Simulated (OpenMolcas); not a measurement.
# SnH4 (SMILES [SnH4]), step by step

Wanted: the energy (singlet SnH4, HF/ANO-R2), then a single-point energy (singlet SnH4, CASSCF(10,10)/ANO-R2), then a single-point energy (singlet SnH4, CASPT2(10,10)/ANO-R2), then the energy (singlet SnH4, CASPT2(10,10)/ANO-R2) of H4Sn. 

The calculation is run with OpenMolcas 26.06.

## Step 1: The structure to begin with

SnH4: 5 atoms, total charge 0, spin state singlet. SMILES: `[SnH4]`. The shape comes from GFN2-xTB, which is rough for such elements, and wasn't checked as a minimum.

Bond lengths: Sn1–H2 1.639 Å, Sn1–H3 1.639 Å, Sn1–H4 1.639 Å, Sn1–H5 1.638 Å. Angles: H2–Sn1–H3 109.4°, H2–Sn1–H4 109.5°, H2–Sn1–H5 109.5°, H3–Sn1–H4 109.5°, H3–Sn1–H5 109.5°, H4–Sn1–H5 109.4°.

## Step 2: The energy at HF/ANO-R2 (sfX2C, RICD fitting) (run 1)

File step1.inp:

```
&GATEWAY
Coord
5
bohr
Sn    -0.00013228     0.00000000    -0.00039684
H      1.49583161    -1.55091713     2.22322499
H     -2.84127882     0.73304366     0.98919604
H     -0.21083674    -1.77078676    -2.53179837
H      1.55641623     2.58864133    -0.68022582
Basis = ANO-R2
Group = NoSym
RICD
&SEWARD
&SCF
PrOrbitals = 0
```

On the command line:

```
$ export MOLCAS_MEM=1860
$ pymolcas step1.inp > step1.log
```

What it wrote, cut to the lines that bear on the results:

```text
--- Start Module: gateway ---
[...]
--- Stop Module: gateway /rc=_RC_ALL_IS_WELL_ ---
[...]
--- Start Module: seward ---
[...]
      Basis functions          124
--- Stop Module: seward /rc=_RC_ALL_IS_WELL_ ---
[...]
--- Start Module: scf ---
[...]
       Convergence after   9 Iterations
[...]
::    Total SCF energy                              -6176.1248068949
[...]
      Total spin, S                                     0.0000000000
[...]
      Total electronic charge=   54.000000
      Total            charge=   -0.000000
[...]
      Dipole Moment (debye):
      Origin of the operator (angstrom)=   -0.0001   -0.0000   -0.0002
                   X= -3.3356E-04               Y=  1.0320E-04               Z= -1.3947E-03           Total=  1.4378E-03
      Quadrupole Moment (debye*angstrom):
[...]
--- Stop Module: scf /rc=_RC_ALL_IS_WELL_ ---
[...]
```

It took 21 s on 1 thread of Arm Neoverse V2, shared host; peak memory 0.3 GiB.

## Step 3: The energy at CASSCF(10,10)/ANO-R2 (sfX2C, RICD fitting) (run 2)

File step2.inp:

```
&GATEWAY
Coord
5
bohr
Sn    -0.00013228     0.00000000    -0.00039684
H      1.49583161    -1.55091713     2.22322499
H     -2.84127882     0.73304366     0.98919604
H     -0.21083674    -1.77078676    -2.53179837
H      1.55641623     2.58864133    -0.68022582
Basis=ANO-R2
Group=NoSym
RICD
&SEWARD
&RASSCF
FileOrb=$CurrDir/step1.ScfOrb
Spin=1
Nactel=10 0 0
Inactive=22
Ras2=10
OrbListing=Nothing
```

On the command line:

```
$ export MOLCAS_MEM=1860
$ pymolcas step2.inp > step2.log
```

What it wrote, cut to the lines that bear on the results:

```text
--- Start Module: gateway ---
[...]
--- Stop Module: gateway /rc=_RC_ALL_IS_WELL_ ---
[...]
--- Start Module: seward ---
[...]
      Basis functions          124
--- Stop Module: seward /rc=_RC_ALL_IS_WELL_ ---
[...]
--- Start Module: rasscf ---
[...]
      Number of active orbitals                 10
[...]
      Spin quantum number                      0.0
[...]
      Active orbitals                           10
[...]
      Number of CSFs                         19404
[...]
      Number of root(s) required                 1
[...]
 ###    WARNING: Large orbital rotation.                                     ###
 ###############################################################################
      Molecular orbital  28 of symmetry 1 MO space 2  weight is    0.004534
[...]
 ###    WARNING: Large orbital rotation.                                     ###
 ###############################################################################
      Molecular orbital  35 of symmetry 1 MO space 3  weight is    0.094465
[...]
      Convergence after 32 iterations
[...]
      printout of CI-coefficients larger than  0.05 for root  1
      energy=   -6176.189666
      conf/sym  1111111111     Coeff  Weight
             1  2222200000   0.97544 0.95148
           171  2202200020  -0.05347 0.00286
           183  2ud22u00d0  -0.05435 0.00295
      Natural orbitals and occupation numbers for root  1
      sym 1:   1.999392   1.985851   1.973541   1.968209   1.974176   0.032598   0.019042   0.019485   0.021064   0.006643
      ************************************************************************************************************************
      *                                                    Final results                                                     *
[...]
::    RASSCF root number  1 Total energy:  -6176.18966632
[...]
      Total electronic charge=   54.000000
      Total            charge=   -0.000000
[...]
      Dipole Moment (debye):
      Origin of the operator (angstrom)=   -0.0001   -0.0000   -0.0002
                   X= -1.8250E-03               Y= -1.7179E-04               Z= -1.1079E-02           Total=  1.1230E-02
      Quadrupole Moment (debye*angstrom):
[...]
--- Stop Module: rasscf /rc=_RC_ALL_IS_WELL_ ---
[...]
```

Run time: 51 s. Hardware: 1 thread of Arm Neoverse V2, shared host; peak memory 0.3 GiB.

Run 3 isn't shown in full; the table further down has it.

## Step 4: The distorted shape: the energy at CASPT2(10,10)/ANO-R2 (sfX2C, RICD fitting, ipea shift 0.25 Eh, pt2 variant SS) (run 4)

File step4.inp:

```
&GATEWAY
COORD
5
angstrom
Sn       0.082282       0.136956      -0.036177
H        0.873912      -0.683754       1.140513
H       -1.421188       0.524866       0.487493
H       -0.029218      -0.800104      -1.375737
H        0.823620       1.369850      -0.359960
BASIS = ANO-R2
GROUP = NoSym
RICD
&SEWARD
&RASSCF
FILEORB = $CurrDir/step2.RasOrb
SPIN = 1
NACTEL = 10 0 0
INACTIVE = 22
RAS2 = 10
ORBLISTING = Nothing
&CASPT2
IMAGINARY = 0.2
```

On the command line:

```
$ export MOLCAS_MEM=1860
$ pymolcas step4.inp > step4.log
```

What it wrote, cut to the lines that bear on the results:

```text
--- Start Module: gateway ---
[...]
--- Stop Module: gateway /rc=_RC_ALL_IS_WELL_ ---
[...]
      Basis functions          124
[...]
--- Start Module: rasscf ---
[...]
      Number of active orbitals                 10
[...]
      Spin quantum number                      0.0
[...]
      Active orbitals                           10
[...]
      Number of CSFs                         19404
[...]
      Number of root(s) required                 1
[...]
      Convergence after 15 iterations
[...]
      printout of CI-coefficients larger than  0.05 for root  1
      energy=   -6176.168679
      conf/sym  1111111111     Coeff  Weight
             1  2222200000   0.97682 0.95418
            27  2222020000  -0.05022 0.00252
      Natural orbitals and occupation numbers for root  1
      sym 1:   1.999385   1.987355   1.977108   1.968613   1.974305   0.030315   0.019237   0.019848   0.017360   0.006475
      ************************************************************************************************************************
      *                                                    Final results                                                     *
[...]
::    RASSCF root number  1 Total energy:  -6176.16867912
[...]
      Total electronic charge=   54.000000
      Total            charge=   -0.000000
[...]
      Dipole Moment (debye):
      Origin of the operator (angstrom)=    0.0816    0.1358   -0.0359
                   X=  1.4693E-01               Y=  2.4767E-01               Z= -7.6502E-02           Total=  2.9796E-01
      Quadrupole Moment (debye*angstrom):
[...]
--- Stop Module: rasscf /rc=_RC_ALL_IS_WELL_ ---
[...]
--- Start Module: caspt2 ---
[...]
      E2 (Variational):          -0.5305740822
      Total energy:           -6176.6992531988
[...]
      Reference weight:           0.90803
[...]
::    CASPT2 Root  1     Total energy:  -6176.69925320
[...]
--- Stop Module: caspt2 /rc=_RC_ALL_IS_WELL_ ---
[...]
```

It took 50 s on 1 thread of Arm Neoverse V2, shared host; peak memory 0.29 GiB.

## Step 5: Overview of the runs

| run | level | active rule | inactive | partner | energy (Eh) | dipole moment (D) of the reference | wall time |
| --- | --- | --- | --- | --- | --- | --- | --- |
| 1 | HF/ANO-R2 (sfX2C, RICD fitting) | – | – | base | -6176.124807 | 0.00 | 21 s |
| 2 | CASSCF(10,10)/ANO-R2 (sfX2C, RICD fitting) | frontier window | 22 | base | -6176.189666 | 0.01 | 51 s |
| 3 | CASPT2(10,10)/ANO-R2 (sfX2C, RICD fitting, ipea shift 0.25 Eh, pt2 variant SS) | frontier window | 22 | base | -6176.716389 | 0.01 | 40 s |
| 4 | CASPT2(10,10)/ANO-R2 (sfX2C, RICD fitting, ipea shift 0.25 Eh, pt2 variant SS) | frontier window | 22 | Sn1–H5 1.47 Å | -6176.699253 | 0.30 | 50 s |

## Step 6: Summary of results

```
                                                          quantity           value
                                     distorted shape: total energy  -6176.69925 Eh
                   distorted shape: dipole moment (CASSCF density)          0.30 D
energy change with the Sn1–H5 bond shortened from 1.638 to 1.475 Å        0.466 eV
```

**Reading.** With the Sn1–H5 bond shortened from 1.638 to 1.475 Å the energy rises by 0.47 eV (45.0 kJ/mol). The first shape isn't relaxed at this level, so the change isn't measured from a minimum. Below the HF energy at the same shape and in the same basis (ANO-R2): CASSCF(10,10) -64.9 mEh; CASPT2(10,10) -591.6 mEh. Active-space methods hold only the correlation inside their space unless a perturbation or CI step follows. All runs together took 2.7 min, the longest 51 s.
